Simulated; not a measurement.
**C2H8AlFSi: molecular dynamics**

Purpose: to follow the molecule's vibrations and see whether its bonds hold. The start is relaxed first. Runs: 150 steps of 1 fs under a Nosé-Hoover thermostat at 300 K; 150 steps of 0.25 fs under a Langevin thermostat at 700 K. SMILES of the start: CC[SiH](F)[AlH2].

Program: an electronic-structure code. Level of theory: RKS PBE0-D4/def2-SVP. These are calculated values, not measurements.

## Step 1: The starting structure

Bond lengths: C1–C2 1.485 Å, C2–Si3 1.866 Å, Si3–F4 1.644 Å, Si3–Al5 2.390 Å, C1–H6 1.155 Å, C1–H7 1.066 Å, C1–H8 1.148 Å, C2–H9 1.147 Å, C2–H10 1.112 Å, Si3–H11 1.475 Å, Al5–H12 1.632 Å, Al5–H13 1.590 Å. Angles (14 of 21 angles, heavy atoms first): C1–C2–Si3 109.2°, C2–Si3–F4 112.7°, C2–Si3–Al5 108.8°, F4–Si3–Al5 106.1°, C1–C2–H9 108.5°, C1–C2–H10 112.2°, Si3–C2–H9 111.0°, Si3–C2–H10 109.8°, C2–C1–H6 109.2°, C2–C1–H7 113.9°, C2–C1–H8 108.0°, C2–Si3–H11 108.9°, F4–Si3–H11 112.2°, Al5–Si3–H11 108.0°.

Coordinates:

```xyz
13

C    -1.9675   -0.0992    0.5860
C    -0.5572    0.3637    0.6255
Si    0.4043   -0.4828   -0.7310
F    -0.0933   -0.0374   -2.2334
Al    2.6979    0.1699   -0.5730
H    -2.5783    0.4764    1.3801
H    -2.0815   -1.1493    0.7265
H    -2.4259    0.2422   -0.4097
H    -0.1200    0.1140    1.6564
H    -0.4742    1.4670    0.5128
H     0.3305   -1.9417   -0.5291
H     3.5349   -0.1027    0.8014
H     3.3508    0.9453   -1.7978
```

## Step 2: Relaxing the start

The input, input.yaml:

```yaml
crystal:
  periodic: [false, false, false]
  atoms:
    - { symbol: C, position_ang: [-1.9675, -0.0992, 0.586] }
    - { symbol: C, position_ang: [-0.5572, 0.3637, 0.6255] }
    - { symbol: Si, position_ang: [0.4043, -0.4828, -0.731] }
    - { symbol: F, position_ang: [-0.0933, -0.0374, -2.2334] }
    - { symbol: Al, position_ang: [2.6979, 0.1699, -0.573] }
    - { symbol: H, position_ang: [-2.5783, 0.4764, 1.3801] }
    - { symbol: H, position_ang: [-2.0815, -1.1493, 0.7265] }
    - { symbol: H, position_ang: [-2.4259, 0.2422, -0.4097] }
    - { symbol: H, position_ang: [-0.12, 0.114, 1.6564] }
    - { symbol: H, position_ang: [-0.4742, 1.467, 0.5128] }
    - { symbol: H, position_ang: [0.3305, -1.9417, -0.5291] }
    - { symbol: H, position_ang: [3.5349, -0.1027, 0.8014] }
    - { symbol: H, position_ang: [3.3508, 0.9453, -1.7978] }
basis:
  gaussian: { orbitals: def2-SVP }
hamiltonian:
  xc: pbe0
  dispersion: d4
relax:
  f_tol: 0.02
  max_steps: 40
```

Launch:

```console
$ dft run input.yaml --threads 2 --pin off --max-ram 3072MiB --backend cpu --events-out ev --progress --plain --runs-dir out
```

The log of the run, cut to the lines that bear on the results:

```text
Warning: RAYON_NUM_THREADS=2 ignored (pool sized by the plan → 2); use --threads N
[...]
Functional definition: PBE0
[...]
1248 factors; integrals over basis functions are off by at most 5.6e-4 eV
[...]
mean field -19376.54716699 eV, -712.0749744913 hartree, gradient 2.6e-5 eV, S^2 0.000000; 0 other end points of the search recorded, 0 dependent functions left out
[...]
reference -19376.54720119 eV, -712.0749757485 hartree; 28, 28 occupied and 90, 90 virtual orbitals, 1248 factors
relax step   1: F+E_penalty+E_count = -19376.77454858 eV  Δ(F+E_penalty+E_count) = +0.000e0 eV  max|allowed force component| = 3.139e0 eV/Å  Δτ_max = 0.0000 Å  (25 SCF iters, accepted)
[...]
relax step   7: F+E_penalty+E_count = -19377.15494158 eV  Δ(F+E_penalty+E_count) = -3.902e-4 eV  max|allowed force component| = 1.759e-2 eV/Å  Δτ_max = 0.0272 Å  (27 SCF iters, accepted)
[...]
relax step   8: F+E_penalty+E_count = -19377.15513662 eV  Δ(F+E_penalty+E_count) = -1.950e-4 eV  max|allowed force component| = 1.775e-2 eV/Å  Δτ_max = 0.0352 Å  (26 SCF iters, accepted)
1248 factors; integrals over basis functions are off by at most 6.5e-4 eV
[...]
mean field -19376.93188440 eV, -712.0891125957 hartree, gradient 8.9e-5 eV, S^2 0.000000; 1 other end points of the search recorded, 0 dependent functions left out
[...]
reference -19376.93191901 eV, -712.0891138674 hartree; 28, 28 occupied and 90, 90 virtual orbitals, 1248 factors
Total energy: -19377.15517122 eV, -712.0973182349 hartree
Atom 0 at    -2.071403    -0.045269     0.569037 Å, force    -0.006032     0.010656    -0.000250 eV/Å
Atom 1 at    -0.596936     0.341477     0.665613 Å, force    -0.009972     0.010319     0.015754 eV/Å
Atom 2 at     0.474047    -0.462749    -0.657333 Å, force     0.001703    -0.012333    -0.017748 eV/Å
Atom 3 at    -0.175695    -0.062744    -2.114796 Å, force     0.007605    -0.003438     0.003552 eV/Å
Atom 4 at     2.844198     0.219753    -0.615896 Å, force     0.007905     0.002468     0.003992 eV/Å
Atom 5 at    -2.676898     0.459709     1.338515 Å, force     0.005885    -0.002617    -0.003325 eV/Å
Atom 6 at    -2.210980    -1.130428     0.696449 Å, force     0.000446    -0.000500    -0.001399 eV/Å
Atom 7 at    -2.488299     0.225080    -0.413446 Å, force     0.003923    -0.003931     0.007058 eV/Å
Atom 8 at    -0.175400     0.057857     1.647665 Å, force    -0.000671    -0.001416    -0.005800 eV/Å
Atom 9 at    -0.479692     1.437341     0.593611 Å, force    -0.001022    -0.006734     0.001847 eV/Å
Atom 10 at     0.323852    -1.953923    -0.529957 Å, force     0.000684     0.008820    -0.000850 eV/Å
Atom 11 at     3.708164    -0.033578     0.701199 Å, force    -0.005169    -0.001546     0.005588 eV/Å
Atom 12 at     3.545543     0.912874    -1.865961 Å, force    -0.005286     0.000251    -0.008418 eV/Å
Dipole moment:     0.025621     0.025344     0.341724 e Å
```

Wall time 51 s (2 threads of an Arm CPU, shared host); peak memory 0.29 GiB.

Relaxation path:

| step | energy from step 1 (eV) | largest force component (eV/Å) |
| --- | --- | --- |
| 1 | 0.0000 | 3.1386 |
| 2 | -0.3430 | 0.7584 |
| 3 | -0.3740 | 0.3139 |
| 4 | -0.3779 | 0.1963 |
| 5 | -0.3795 | 0.0763 |
| 6 | -0.3800 | 0.0279 |
| 7 | -0.3804 | 0.0176 |
| 8 | -0.3806 | 0.0177 |

Step 1 is the start.

After: Bond lengths: C1–C2 1.527 Å, C2–Si3 1.883 Å, Si3–F4 1.645 Å, Si3–Al5 2.467 Å, C1–H6 1.102 Å, C1–H7 1.101 Å, C1–H8 1.101 Å, C2–H9 1.106 Å, C2–H10 1.104 Å, Si3–H11 1.504 Å, Al5–H12 1.595 Å, Al5–H13 1.592 Å. Angles (14 of 21 angles, heavy atoms first): C1–C2–Si3 113.4°, C2–Si3–F4 107.1°, C2–Si3–Al5 114.6°, F4–Si3–Al5 109.1°, C1–C2–H9 111.1°, C1–C2–H10 110.5°, Si3–C2–H9 107.3°, Si3–C2–H10 108.5°, C2–C1–H6 111.7°, C2–C1–H7 111.4°, C2–C1–H8 111.1°, C2–Si3–H11 107.9°, F4–Si3–H11 106.1°, Al5–Si3–H11 111.6°.

## Step 3: Run 1

150 steps of 1 fs under a Nosé-Hoover thermostat at 300 K, from the relaxed start.

The input, input.yaml:

```yaml
crystal:
  periodic: [false, false, false]
  atoms:
    - { symbol: C, position_ang: [-2.071403, -0.045269, 0.569037] }
    - { symbol: C, position_ang: [-0.596936, 0.341477, 0.665613] }
    - { symbol: Si, position_ang: [0.474047, -0.462749, -0.657333] }
    - { symbol: F, position_ang: [-0.175695, -0.062744, -2.114796] }
    - { symbol: Al, position_ang: [2.844198, 0.219753, -0.615896] }
    - { symbol: H, position_ang: [-2.676898, 0.459709, 1.338515] }
    - { symbol: H, position_ang: [-2.21098, -1.130428, 0.696449] }
    - { symbol: H, position_ang: [-2.488299, 0.22508, -0.413446] }
    - { symbol: H, position_ang: [-0.1754, 0.057857, 1.647665] }
    - { symbol: H, position_ang: [-0.479692, 1.437341, 0.593611] }
    - { symbol: H, position_ang: [0.323852, -1.953923, -0.529957] }
    - { symbol: H, position_ang: [3.708164, -0.033578, 0.701199] }
    - { symbol: H, position_ang: [3.545543, 0.912874, -1.865961] }
basis:
  gaussian: { orbitals: def2-SVP }
hamiltonian:
  xc: pbe0
  dispersion: d4
md:
  timestep: 1.0
  n_steps: 150
  ensemble: nvt_nose_hoover
  temperature: 300.0
  initial_velocities: maxwell_boltzmann
  seed: 762280
```

Launch:

```console
$ dft run input.yaml --threads 2 --pin off --max-ram 3072MiB --backend cpu --events-out ev --progress --plain --runs-dir out
```

The log of the run, cut to the lines that bear on the results:

```text
Warning: RAYON_NUM_THREADS=2 ignored (pool sized by the plan → 2); use --threads N
[...]
[... 1 set-up line as earlier in the session ...]
[...]
1250 factors; integrals over basis functions are off by at most 3.8e-4 eV
[...]
mean field -19376.93188423 eV, -712.0891125892 hartree, gradient 6.1e-5 eV, S^2 0.000000; 0 other end points of the search recorded, 0 dependent functions left out
[...]
reference -19376.93191894 eV, -712.0891138649 hartree; 28, 28 occupied and 90, 90 virtual orbitals, 1250 factors
md step     0: t =     0.00 fs  T =   300.0 K  F+E_penalty+E_count = -19377.15513644 eV  E_kin = 0.426558 eV  conserved = -19376.72857844 eV  (23 SCF iters)
[...]
md step    18: t =    18.00 fs  T =   183.9 K  F+E_penalty+E_count = -19376.98150872 eV  E_kin = 0.261450 eV  conserved = -19376.72312016 eV  (28 SCF iters, 3 dispersion substeps)
[...]
md step    36: t =    36.00 fs  T =   139.7 K  F+E_penalty+E_count = -19376.90467265 eV  E_kin = 0.198677 eV  conserved = -19376.71858036 eV  (28 SCF iters, 3 dispersion substeps)
[...]
md step    54: t =    54.00 fs  T =   161.7 K  F+E_penalty+E_count = -19376.92689024 eV  E_kin = 0.229907 eV  conserved = -19376.72625249 eV  (28 SCF iters, 3 dispersion substeps)
[...]
md step    72: t =    72.00 fs  T =   144.4 K  F+E_penalty+E_count = -19376.87400923 eV  E_kin = 0.205380 eV  conserved = -19376.72365642 eV  (28 SCF iters, 3 dispersion substeps)
md step    73: t =    73.00 fs  T =    94.3 K  F+E_penalty+E_count = -19376.79431896 eV  E_kin = 0.134077 eV  conserved = -19376.71647795 eV  (28 SCF iters, 3 dispersion substeps)
md step    74: t =    74.00 fs  T =    87.9 K  F+E_penalty+E_count = -19376.78382275 eV  E_kin = 0.124981 eV  conserved = -19376.71601575 eV  (28 SCF iters, 3 dispersion substeps)
```

## Step 4: The output, continued: dynamics from the start

Output, continued, cut to the lines that bear on the results:

```text
md step    75: t =    75.00 fs  T =   129.5 K  F+E_penalty+E_count = -19376.84904607 eV  E_kin = 0.184130 eV  conserved = -19376.72322671 eV  (28 SCF iters, 3 dispersion substeps)
[...]
md step    94: t =    94.00 fs  T =   139.8 K  F+E_penalty+E_count = -19376.82468606 eV  E_kin = 0.198814 eV  conserved = -19376.72103181 eV  (26 SCF iters, 3 dispersion substeps)
[...]
md step   113: t =   113.00 fs  T =   161.1 K  F+E_penalty+E_count = -19376.81486641 eV  E_kin = 0.229089 eV  conserved = -19376.71818143 eV  (28 SCF iters, 3 dispersion substeps)
[...]
md step   132: t =   132.00 fs  T =   168.1 K  F+E_penalty+E_count = -19376.79020472 eV  E_kin = 0.238997 eV  conserved = -19376.71757179 eV  (28 SCF iters, 3 dispersion substeps)
[...]
Atom 3 at    -0.276321    -0.155136    -2.153074 Å, force    -0.087187     0.315296    -0.249815 eV/Å
Atom 4 at     2.870099     0.265640    -0.548887 Å, force    -0.846547    -0.097199     0.078951 eV/Å
Atom 5 at    -2.580352     0.362619     1.479375 Å, force    -0.398250     0.128120     0.024671 eV/Å
Atom 6 at    -2.288831    -0.979208     0.335865 Å, force    -0.179023    -1.056167     0.155695 eV/Å
Atom 7 at    -2.369416     0.585410    -0.334705 Å, force    -0.344767     0.309919     0.343054 eV/Å
Atom 8 at    -0.042120    -0.315463     1.531803 Å, force    -0.375738    -0.153349     0.208996 eV/Å
Atom 9 at    -0.232405     1.239171     0.928119 Å, force     0.283271     2.357511     0.260672 eV/Å
Atom 10 at     0.451223    -1.938450    -0.647165 Å, force    -0.113347    -0.153908     0.166631 eV/Å
Atom 11 at     3.378757     0.526495     0.945978 Å, force     0.166676     0.005239    -0.145008 eV/Å
Atom 12 at     3.705367     0.395910    -1.869400 Å, force     0.395062     0.078845    -0.130265 eV/Å
Dipole moment:     0.125526     0.074221     0.337639 e Å
```

Run time: 14 min. Hardware: 2 threads of an Arm CPU, shared host; peak memory 0.29 GiB.

## Step 5: The trajectory

One step in 8; energies are changes from step 0:

| time (fs) | T (K) | potential energy change (meV/atom) | conserved energy change (meV/atom) |
| --- | --- | --- | --- |
| 0.0 | 300 | 0.0 | 0.00 |
| 8.0 | 88 | 24.3 | 0.99 |
| 16.0 | 195 | 12.0 | 0.35 |
| 24.0 | 150 | 17.7 | 0.78 |
| 32.0 | 170 | 15.1 | 0.11 |
| 40.0 | 139 | 19.5 | 0.68 |
| 48.0 | 154 | 18.4 | 0.56 |
| 56.0 | 130 | 21.7 | 0.70 |
| 64.0 | 175 | 17.3 | 0.41 |
| 72.0 | 144 | 21.6 | 0.38 |
| 80.0 | 172 | 19.8 | 0.74 |
| 88.0 | 190 | 19.3 | 0.66 |
| 96.0 | 124 | 27.5 | 0.81 |
| 104.0 | 263 | 13.2 | 0.32 |
| 112.0 | 145 | 27.9 | 0.87 |
| 120.0 | 212 | 21.4 | 0.70 |
| 128.0 | 197 | 24.6 | 0.97 |
| 136.0 | 218 | 22.8 | 0.55 |
| 144.0 | 197 | 26.1 | 0.81 |
| 150.0 | 235 | 22.6 | 0.73 |

time (fs), T (K) and a bar:
```
      0.0        300 ##############################
      7.0        134 #######
     13.0        129 #######
     20.0        177 #############
     26.0        139 ########
     33.0        188 ###############
     39.0        187 ##############
     46.0        134 #######
     52.0         82 
     59.0        165 ###########
     65.0        206 #################
     72.0        144 #########
     78.0        142 ########
     85.0        186 ##############
     91.0        146 #########
     98.0        184 ##############
    104.0        263 #########################
    111.0        149 #########
    117.0        147 #########
    124.0        251 #######################
    130.0        206 #################
    137.0        208 #################
    143.0        181 ##############
    150.0        235 #####################
```

Maxima of the velocity power spectrum (cm⁻¹, relative height; resolution about 440 cm⁻¹): 830 (93), 1450 (47), 3060 (100).

## Step 6: Snapshots as a file

Extended XYZ, with forces in eV/Å:

```xyz
13
time_fs=19.0 T=150 dE=0.2294
C    -2.067    0.012    0.603    0.260   -0.319    0.168
C    -0.563    0.308    0.684   -0.377   -3.684    0.132
Si    0.489   -0.509   -0.682   -0.633   -0.169    0.246
F    -0.138   -0.050   -2.134   -0.055   -0.049    0.059
Al    2.791    0.247   -0.608    0.539    0.035   -0.035
H    -2.590    0.655    1.305   -0.447    0.419    0.115
H    -2.384   -1.002    0.855    0.466   -0.470    0.359
H    -2.486    0.110   -0.394   -0.053    0.623   -0.534
H    -0.152   -0.032    1.671   -0.141    0.283   -0.480
H    -0.418    1.321    0.599    0.488    3.117   -0.069
H     0.285   -2.009   -0.575    0.111    0.239   -0.062
H     3.583    0.085    0.772   -0.012    0.033   -0.029
H     3.571    0.891   -1.856   -0.147   -0.060    0.130
13
time_fs=38.0 T=197 dE=0.1645
C    -2.045    0.080    0.642   -0.385   -1.254   -0.390
C    -0.544    0.258    0.660    0.731    0.493    0.780
Si    0.457   -0.554   -0.692    0.483   -0.152   -0.449
F    -0.114   -0.042   -2.150   -0.169   -0.051    0.052
Al    2.778    0.272   -0.588    0.053    0.143   -0.123
H    -2.607    0.763    1.294    0.046    0.129   -0.185
H    -2.330   -0.958    0.930    0.247    0.317    0.259
H    -2.402    0.090   -0.400   -0.252    0.659    0.032
H    -0.087   -0.131    1.615   -0.268    0.391   -0.450
H    -0.249    1.349    0.599   -0.309   -0.728    0.143
H     0.376   -2.065   -0.728   -0.189    0.207    0.140
H     3.517    0.280    0.833    0.076    0.006   -0.112
H     3.472    0.915   -1.902   -0.065   -0.160    0.302
13
time_fs=56.0 T=130 dE=0.2827
C    -2.047    0.088    0.643    0.285    0.611    0.354
C    -0.509    0.232    0.670   -0.452    2.391   -0.871
Si    0.465   -0.595   -0.724   -0.311    0.374    0.309
F    -0.120   -0.040   -2.166    0.054   -0.108    0.244
Al    2.765    0.296   -0.561    0.474   -0.026   -0.503
H    -2.415    0.851    1.370   -0.272   -0.511   -0.323
H    -2.383   -0.915    0.986    0.050    0.318   -0.336
H    -2.471    0.352   -0.355    0.165   -0.344    0.468
H    -0.125   -0.048    1.640    0.397   -0.499    0.669
H    -0.292    1.390    0.656   -0.187   -1.833   -0.195
H     0.077   -2.035   -0.630    0.279   -0.173   -0.163
H     3.629    0.462    0.771   -0.207   -0.078    0.102
H     3.516    0.856   -1.888   -0.274   -0.122    0.243
13
time_fs=75.0 T=129 dE=0.3061
C    -2.034    0.126    0.669    0.848    0.613   -0.268
C    -0.509    0.261    0.652   -0.456   -1.412   -0.275
Si    0.452   -0.612   -0.727    0.468    0.776   -0.164
F    -0.128   -0.051   -2.161   -0.113   -0.082   -0.089
Al    2.768    0.304   -0.553   -0.366   -0.069   -0.341
H    -2.593    0.674    1.438    0.372    0.023    0.403
H    -2.211   -0.933    0.780   -0.764   -0.638   -0.156
H    -2.411    0.532   -0.275   -0.269   -0.385   -0.325
H    -0.018   -0.158    1.526    0.033   -0.313    0.837
H    -0.146    1.257    0.636    0.270    1.682   -0.128
H     0.377   -2.098   -0.807   -0.285   -0.162    0.203
H     3.361    0.488    0.919    0.194    0.050   -0.132
H     3.436    0.823   -1.936    0.068   -0.084    0.434
13
time_fs=94.0 T=140 dE=0.3305
C    -1.996    0.111    0.632   -0.513    0.464    0.654
C    -0.493    0.227    0.656    0.069   -1.401    0.975
Si    0.482   -0.576   -0.732   -0.574   -0.291    0.159
F    -0.156   -0.077   -2.165    0.022   -0.058    0.091
Al    2.738    0.295   -0.557    0.929    0.220    0.026
H    -2.377    0.564    1.548   -0.167   -0.003    0.580
H    -2.404   -0.897    0.620   -0.050   -0.442   -0.342
H    -2.471    0.754   -0.107    0.004   -0.230   -0.793
H    -0.117   -0.112    1.682   -0.083    0.183   -1.204
H    -0.306    1.266    0.616    0.649    1.810    0.083
H     0.173   -2.042   -0.585    0.287    0.011   -0.222
H     3.391    0.550    0.884   -0.225   -0.113    0.077
H     3.757    0.805   -1.695   -0.349   -0.151   -0.086
13
time_fs=112.0 T=145 dE=0.3628
C    -2.017    0.113    0.643   -0.239   -0.905   -1.059
C    -0.475    0.274    0.674   -0.045    0.994    0.760
Si    0.476   -0.543   -0.734    0.160    0.182   -0.201
F    -0.190   -0.113   -2.167   -0.148    0.026   -0.231
Al    2.769    0.293   -0.549   -0.188   -0.215   -0.062
H    -2.598    0.345    1.566    0.572    0.059   -0.260
H    -2.287   -0.947    0.339    0.328    0.690    0.599
H    -2.470    0.670   -0.208    0.276    0.206    0.447
H    -0.037   -0.334    1.515   -0.267    0.626   -0.081
H    -0.127    1.399    0.823   -0.685   -2.136   -0.212
H     0.402   -2.057   -0.692   -0.204    0.257    0.174
H     3.138    0.433    1.002    0.336    0.143   -0.144
H     3.659    0.600   -1.844    0.104    0.073    0.270
13
time_fs=131.0 T=181 dE=0.3454
C    -1.988    0.084    0.591   -0.920   -0.644    0.059
C    -0.508    0.226    0.726    0.245    2.523   -2.585
Si    0.469   -0.479   -0.735   -0.194   -0.347    0.235
F    -0.245   -0.146   -2.189    0.209    0.130    0.501
Al    2.801    0.274   -0.539    0.472    0.171   -0.033
H    -2.383    0.333    1.596   -0.692    0.040   -0.592
H    -2.320   -0.934    0.295    0.231   -0.003    0.494
H    -2.405    0.681   -0.236   -0.011    0.462    0.399
H    -0.163   -0.232    1.599    0.933   -1.067    1.839
H    -0.288    1.341    0.830   -0.018   -1.065    0.031
H     0.294   -1.962   -0.544    0.165   -0.019   -0.170
H     3.510    0.591    0.864   -0.317   -0.126    0.104
H     3.829    0.568   -1.711   -0.104   -0.055   -0.282
13
time_fs=150.0 T=235 dE=0.2939
C    -2.063    0.043    0.574    1.765    0.971   -0.306
C    -0.522    0.260    0.715   -0.902   -2.721   -0.676
Si    0.465   -0.444   -0.726    0.637    0.016    0.268
F    -0.276   -0.155   -2.153   -0.087    0.315   -0.250
Al    2.870    0.266   -0.549   -0.847   -0.097    0.079
H    -2.580    0.363    1.479   -0.398    0.128    0.025
H    -2.289   -0.979    0.336   -0.179   -1.056    0.156
H    -2.369    0.585   -0.335   -0.345    0.310    0.343
H    -0.042   -0.316    1.532   -0.376   -0.153    0.209
H    -0.232    1.239    0.928    0.283    2.357    0.261
H     0.451   -1.938   -0.647   -0.113   -0.154    0.167
H     3.379    0.526    0.946    0.167    0.005   -0.145
H     3.705    0.396   -1.869    0.395    0.079   -0.130
```

On run 1: Against a set 300 K the second half averages 192 K with a spread of 35 K; 22 meV/atom has gone into potential energy, and a thermostat that acts over some 100 fs has not made it up in 150 fs. The conserved energy strays from its start by at most 1.11 meV/atom, 5.8 % of the mean kinetic energy, which is poor: the step of 1 fs is too long for the fastest motion. No bond forms or breaks.

## Step 7: Run 2

150 steps of 0.25 fs under a Langevin thermostat at 700 K, from the relaxed start.

Edit input.yaml of step 3 so:

```diff
@@ -22,7 +22,8 @@
 md:
-  timestep: 1.0
+  timestep: 0.25
   n_steps: 150
-  ensemble: nvt_nose_hoover
-  temperature: 300.0
+  ensemble: nvt_langevin
+  temperature: 700.0
   initial_velocities: maxwell_boltzmann
-  seed: 762280
+  seed: 936149
+  friction: 0.05
```

Launch:

```console
$ dft run input.yaml --threads 2 --pin off --max-ram 3072MiB --backend cpu --events-out ev --progress --plain --runs-dir out
```

The log of the run, cut to the lines that bear on the results:

```text
Warning: RAYON_NUM_THREADS=2 ignored (pool sized by the plan → 2); use --threads N
[...]
[... 1 set-up line as earlier in the session ...]
[...]
1250 factors; integrals over basis functions are off by at most 3.8e-4 eV
[...]
mean field -19376.93188423 eV, -712.0891125892 hartree, gradient 6.1e-5 eV, S^2 0.000000; 0 other end points of the search recorded, 0 dependent functions left out
[...]
reference -19376.93191894 eV, -712.0891138649 hartree; 28, 28 occupied and 90, 90 virtual orbitals, 1250 factors
md step     0: t =     0.00 fs  T =   646.2 K  F+E_penalty+E_count = -19377.15513644 eV  E_kin = 1.085784 eV  (23 SCF iters)
[...]
md step    18: t =     4.50 fs  T =   364.5 K  F+E_penalty+E_count = -19376.54111308 eV  E_kin = 0.612477 eV  (25 SCF iters)
[...]
md step    36: t =     9.00 fs  T =   414.8 K  F+E_penalty+E_count = -19376.53749072 eV  E_kin = 0.696958 eV  (24 SCF iters)
[...]
md step    54: t =    13.50 fs  T =   420.2 K  F+E_penalty+E_count = -19376.47946634 eV  E_kin = 0.706167 eV  (23 SCF iters)
[...]
md step    72: t =    18.00 fs  T =   646.7 K  F+E_penalty+E_count = -19376.79610254 eV  E_kin = 1.086679 eV  (26 SCF iters)
md step    73: t =    18.25 fs  T =   622.3 K  F+E_penalty+E_count = -19376.78707770 eV  E_kin = 1.045708 eV  (29 SCF iters)
```

(Continued in part 2 of 2.)
